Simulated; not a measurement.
# Al, 256 atoms: molecular dynamics on a GPU

The task is a few steps of dynamics of Al in a cell of 256 atoms. How long does it take, and what comes out?

All numbers below are computed with a development build (DFT, PBE, PAW, task md).

### Step 1. Starting point

It holds 256 Al; a = 16.200 Å, b = 16.200 Å, c = 16.200 Å, α = 90.00°, β = 90.00°, γ = 90.00°; 16.61 Å³ an atom; space group Fm-3m.

### Step 2. The run

Input file input.yaml:

```yaml
crystal:
  lattice:
    - [16.2, 0, 0]
    - [0, 16.2, 0]
    - [0, 0, 16.2]
  atoms:
    - { symbol: Al, position: [0.0, 0.0, 0.0] }
    - { symbol: Al, position: [0.0, 0.125, 0.125] }
    - { symbol: Al, position: [0.125, 0.0, 0.125] }
    - { symbol: Al, position: [0.125, 0.125, 0.0] }
    - { symbol: Al, position: [0.0, 0.0, 0.25] }
    - { symbol: Al, position: [0.0, 0.125, 0.375] }
    - { symbol: Al, position: [0.125, 0.0, 0.375] }
    - { symbol: Al, position: [0.125, 0.125, 0.25] }
    # [... 244 atom lines left out ...]
    - { symbol: Al, position: [0.75, 0.75, 0.75] }
    - { symbol: Al, position: [0.75, 0.875, 0.875] }
    - { symbol: Al, position: [0.875, 0.75, 0.875] }
    - { symbol: Al, position: [0.875, 0.875, 0.75] }
kpoints:
  mp_grid: { grid: [1, 1, 1] }
hamiltonian:
  xc: pbe
  pseudopotentials: { kind: paw, source: jth }
magnetization:
  spin_polarized: false
scf:
  occupations: { method: fermi_dirac, width: "0.1 eV" }
output:
  forces: true
  stress: false
md:
  ensemble: nvt_langevin
  temperature: 900
  timestep: 2.0
  n_steps: 20
  seed: 7
  initial_velocities: maxwell_boltzmann
```

The run is started by

```bash
$ dft run input.yaml --threads 11 --backend cuda --events-out ev
```

Output is read from the event file ev (JSON lines; wall_s counts from the launch). This is an excerpt: events on set-up of hardware, phases and memory, routine notices, empty fields, the tables of k points, levels and occupations and some bookkeeping fields are left out, and numbers are rounded. Long arrays show their count and first entries.

ev:

```text
{"event":"deck_notice","wall_s":0.002,"data":{"kind":"symmetry_auto_disabled","severity":"warning","detail":"md: disabling space-group detection — thermal motion breaks the input geometry's symmetry, so the full k-mesh is solved, and no spatial operation symmetrises the density"}}
[... left out: 1 deck_notice ...]
{"event":"step_started","wall_s":0.002,"data":{"kind":"md"}}
{"event":"scf_started","wall_s":0.504,"data":{"index":0,"role":"production"}}
{"event":"setup","wall_s":0.688,"data":{"n_atoms":256,"n_el":768.0,"n_k":1,"n_k_mesh":1,"folded_by_time_reversal":false,"n_antiunitary_ops":0,"initial_density":"atomic_superposition","n_pw_gamma":131491,"n_alloc":1,"k_batch":1,"species":[{"symbol":"Al","nonlocal_form":{"tabulated_projectors":{"radial_projectors":[{"l":0,"count":2},{"l":1,"count":2}]}}}],"paw_one_centre_angular_grids":[{"symbol":"Al","lebedev_points":302}],"projector_cells":{"n_cells":1,"n_pools":1,"resident_cells":1,"residency":"resident"},"max_iter":100,"dr2_threshold_ev":1e-07,"energy_gate_ev":0.0001,"density_gate_e_per_ang3":0.0001,"memory":{"phase":"scf loop","residency_gib":4.496909,"carriers":[{"label":"plane-wave basis","size_gib":0.118186,"class":"derived"},{"label":"ion tables","size_gib":0.687328,"class":"derived"},{"label":"hartree kernel","size_gib":0.01562,"class":"der [...]
{"event":"scf_iter","wall_s":14.813,"data":{"iter":1,"output_side_evaluated":false,"harris_foulkes_ev":-137590.554775,"e_count_term_ev":0.0,"delta":0.0216,"dr2_ev":19.040899,"dr2_onsite_ev":2.76325,"dr2_onsite_gated":true,"dr2_pauli_tau_gated":false,"ethr_ev":0.002581,"mixer_reset":false,"diag":{"n_sweeps_mean":4.0,"n_hpsi":4879,"n_hpsi_hi":4879,"max_res_ev":0.156637,"ethr_eff_ev":0.002581,"notcnv":0,"deferred":0,"dependent":0,"truncated":0,"double_width_solves":0,"n_k_pools":1,"n_density_pools":1,"spin_down_copied":false},"msr1":{"sigma":0.5,"beta_p":1.0},"discarded_pass":{"ethr_ev":0.1,"density_residual_energy_ev":19.821043}}}
{"event":"scf_iter","wall_s":17.714,"data":{"iter":2,"output_side_evaluated":false,"harris_foulkes_ev":-137588.579158,"e_count_term_ev":0.0,"abs_delta_harris_foulkes_plus_count_term_ev":1.975617,"delta":0.01382,"dr2_ev":8.055133,"dr2_onsite_ev":0.676861,"dr2_onsite_gated":true,"dr2_pauli_tau_gated":false,"band_drift_ev":0.01873,"ethr_ev":0.002479,"mixer_reset":false,"diag":{"n_sweeps_mean":2.0,"n_hpsi":1127,"n_hpsi_hi":1127,"max_res_ev":0.08994,"ethr_eff_ev":0.002479,"notcnv":0,"deferred":0,"dependent":0,"truncated":0,"double_width_solves":0,"n_k_pools":1,"n_density_pools":1,"spin_down_copied":false},"realised_step":{"norm":76984.752964,"residual_ratio":0.63283},"msr1":{"solve":{"alpha":1.032065,"effective_rank":1.0,"pred_reduction":0.236851,"tr_active":false,"ritz":{"n_memories":1,"values":[{"re":1.030933,"im":0.0,"residual":0.03415,"roundoff_ampl [...]
{"event":"scf_iter","wall_s":23.865,"data":{"iter":3,"output_side_evaluated":false,"harris_foulkes_ev":-137586.551183,"e_count_term_ev":0.0,"abs_delta_harris_foulkes_plus_count_term_ev":2.027974,"delta":0.0009988,"dr2_ev":0.03539,"dr2_onsite_ev":0.02148,"dr2_onsite_gated":true,"dr2_pauli_tau_gated":false,"band_drift_ev":0.02437,"ethr_ev":4.582e-06,"mixer_reset":false,"diag":{"n_sweeps_mean":3.0,"n_hpsi":2415,"n_hpsi_hi":2415,"max_res_ev":0.105265,"ethr_eff_ev":4.582e-06,"notcnv":0,"deferred":0,"dependent":0,"truncated":0,"double_width_solves":0,"n_k_pools":1,"n_density_pools":1,"spin_down_copied":false},"realised_step":{"norm":124604.339297,"residual_ratio":0.0807},"period2_ratio":1.869768,"msr1":{"solve":{"alpha":1.04151,"effective_rank":0.981031,"pred_reduction":0.229263,"tr_active":false,"ritz":{"n_memories":2,"values":[{"re":0.992643,"im":0.0," [...]
[... 11 lines left out ...]
{"event":"density_extrapolation","wall_s":101.532,"data":{"scheme":"transplant","delta_rho_rms_e_ang3":0.02075,"sad_shift_rms_e_ang3":0.00236,"n_densities":4,"n_orbital_sets":3}}
[... left out: 1 scf_started, 1 setup, 6 scf_iter, 1 scf_done ...]
{"event":"md_step","wall_s":140.109,"data":{"step":2,"time_fs":4.0,"lagrangian_ev":-137585.80491,"lagrangian_sigma0_ev":-137583.166876,"e_kin_ev":28.378664,"temperature_k":857.606028,"n_scf":6,"n_hpsi":12756,"n_hpsi_bands":0,"positions_ang":{"n":256,"first":[[0.03483,0.004731,-0.01322],[-0.0001037,2.008515,2.029286],[2.043389,-0.01841,2.026069]]},"velocities_ang_fs":{"n":256,"first":[[0.00797,0.0005448,-0.00204],[0.0008372,-0.004446,0.000164],[0.004581,-0.005166,0.0006831]]},"forces_ev_ang":{"n":256,"first":[[-0.118836,-0.002845,0.0488],[0.05702,0.143933,-0.06619],[-0.09319,0.04848,0.01919]]}}}
[... left out: 17 density_extrapolation, 17 scf_started, 17 setup, 88 scf_iter, 17 scf_done, 16 md_step ...]
{"event":"md_step","wall_s":692.120,"data":{"step":19,"time_fs":38.0,"lagrangian_ev":-137563.504038,"lagrangian_sigma0_ev":-137561.409099,"e_kin_ev":14.688782,"temperature_k":443.896437,"n_scf":5,"n_hpsi":9795,"n_hpsi_bands":0,"positions_ang":{"n":256,"first":[[0.125607,-0.01887,-0.05546],[0.100312,1.888979,2.027357],[2.095439,-0.111541,2.056101]]},"velocities_ang_fs":{"n":256,"first":[[0.0001656,-0.0001082,0.001975],[-0.001074,-0.001125,-0.002856],[0.001201,-0.001401,-0.003216]]},"forces_ev_ang":{"n":256,"first":[[-0.243087,0.01261,0.251977],[-0.584747,0.858743,-0.69876],[-0.18954,0.308615,-0.10864]]}}}
{"event":"density_extrapolation","wall_s":692.286,"data":{"scheme":"transplant","delta_rho_rms_e_ang3":0.02158,"sad_shift_rms_e_ang3":0.001705,"n_densities":4,"n_orbital_sets":3}}
{"event":"scf_started","wall_s":692.290,"data":{"index":20,"role":"production"}}
[... left out: 1 setup, 6 scf_iter ...]
{"event":"scf_done","wall_s":731.016,"data":{"n_iterations":6,"n_hpsi":12812,"n_hpsi_bands":0,"free_energy_ev":-137563.57275,"lagrangian_ev":-137563.57275,"components":{"e_band":2624.165346,"e_kinetic":5805.295965,"e_local":921.413137,"e_nonlocal":4011.90528,"e_hartree":133.303814,"e_xc":-7471.959546,"e_vxc":-7697.646037,"e_exx":0.0,"e_hubbard":0.0,"e_vhub":0.0,"e_paw":-122344.826364,"e_vpaw":-683.41228,"e_augmentation_tail":0.001626,"e_vtau":0.0,"e_constraint_dc":0.0,"e_ewald":-18614.538078,"e_disp":0.0,"e_smearing":-4.168584,"e_veff_alias":2.91e-11,"e_penalty":0.0},"n_electrons":768.0,"fermi_energy_ev":7.556974,"magnetization_mub":0.0,"absolute_magnetization_mub":0.0,"n_hpsi_outside_levels":100,"missing_band_search":"none_missing","greatest_one_centre_occupation":{"electrons":0.21005,"limit":2.0,"site":119,"element":"Al","l":0},"post_processed":f [...]
{"event":"md_step","wall_s":731.031,"data":{"step":20,"time_fs":40.0,"lagrangian_ev":-137563.57275,"lagrangian_sigma0_ev":-137561.488458,"e_kin_ev":15.511958,"temperature_k":468.77292,"n_scf":6,"n_hpsi":12812,"n_hpsi_bands":0,"positions_ang":{"n":256,"first":[[0.125578,-0.01946,-0.05196],[0.09893,1.890278,2.021981],[2.09721,-0.114751,2.049517]]},"velocities_ang_fs":{"n":256,"first":[[-0.0001854,-0.0004865,0.001523],[-0.0002982,0.002418,-0.002493],[0.0005885,-0.001806,-0.003358]]},"forces_ev_ang":{"n":256,"first":[[-0.215449,-0.00856,0.22474],[-0.565943,0.839502,-0.623011],[-0.137887,0.317712,-0.08338]]}}}
{"event":"nscf","wall_s":731.218,"data":{"n_k":1,"n_bands":640,"n_guard_bands":0,"n_alloc":1,"k_batch":1}}
{"event":"finished","wall_s":747.203,"data":{"n_pw":131491,"n_kpoints":1,"n_symmetry_ops":1,"n_electrons":768.0,"fermi_energy_ev":7.556974,"magnetization_mub":0.0,"absolute_magnetization_mub":0.0,"n_hpsi_outside_levels":100,"missing_band_search":"none_missing","greatest_one_centre_occupation":{"electrons":0.21005,"limit":2.0,"site":119,"element":"Al","l":0},"n_iterations":6,"n_hpsi":17230,"n_hpsi_bands":4418,"eigensolver":"davidson","preconditioner":"Kerker","mixing_algorithm":"MSR1","scf_correction_max_component_ev_ang":0.0001337,"dielectric_reading":{"verdict":"not_negative","readings":[{"re":2.370744,"abs_im":0.0,"n_memories":1},{"re":1.392233,"abs_im":0.0,"n_memories":2},{"re":1.240126,"abs_im":0.0,"n_memories":3},{"re":1.115139,"abs_im":0.0,"n_memories":4}],"read_at":"this_close"},"following":{"outcome":"not_followed","why":"no_negative_readin [...]
{"event":"device_alloc_peak","wall_s":747.245,"data":{"alloc_peak_gib":[13.407095]}}
{"event":"step_finished","wall_s":747.245,"data":{"kind":"md"}}
```

Wall time 12 min (1 × NVIDIA GB300 Max-Q with 11 threads of Arm Neoverse V2 (Grace), shared host); peak host memory 3.2 GiB. Peak allocation on the GPU: 13 GiB.

### Step 3. What the events give

Residual in the first SCF:

(pass, log10 dr2): (1, 1.3), (2, 0.9), (3, -1.5), (4, -3.6), (5, -4.9), (6, -7.0), (7, -8.4)

Where the time went, from the events:

```csv
stage,seconds,share (%)
start-up,0.5,0
first SCF,45,6
all after it,700,94
```

The trajectory:

```csv
time (fs),T (K),potential (meV/atom),SCF passes
0.0,896,0.0,7
2.0,884,0.7,6
4.0,858,2.8,6
6.0,817,6.1,6
8.0,788,10.6,6
10.0,743,16.1,5
12.0,710,22.5,5
14.0,677,29.6,5
16.0,636,37.2,5
18.0,580,45.0,5
20.0,540,52.7,6
22.0,503,60.0,5
24.0,468,66.9,5
26.0,442,73.2,5
28.0,419,78.6,5
30.0,411,82.9,5
32.0,403,86.3,5
34.0,385,88.4,5
36.0,407,89.6,5
38.0,444,89.9,5
40.0,469,89.6,6
```

### Step 4. Results

| quantity | value |
| --- | --- |
| time per pass of the first SCF | 6.4 s |
| free energy | -137563.5728 eV (-537.3577 eV/atom) |
| electrons solved for | 768 |
| SCF passes in all | 113 |
| largest force | 2.333 eV/Å |
| steps | 20 of 2.00 fs |
| temperature, first and last | 896, 469 K |
| time a step (median) | 31 s |
| wall time | 12 min (1 × NVIDIA GB300 Max-Q with 11 threads of Arm Neoverse V2 (Grace), shared host) |

**Reading.** The largest share of the engine's clock (94 %) was the work after the first SCF. At 31 s a step, one picosecond costs about 4.3 h on this hardware. 40 fs are too few for averages.
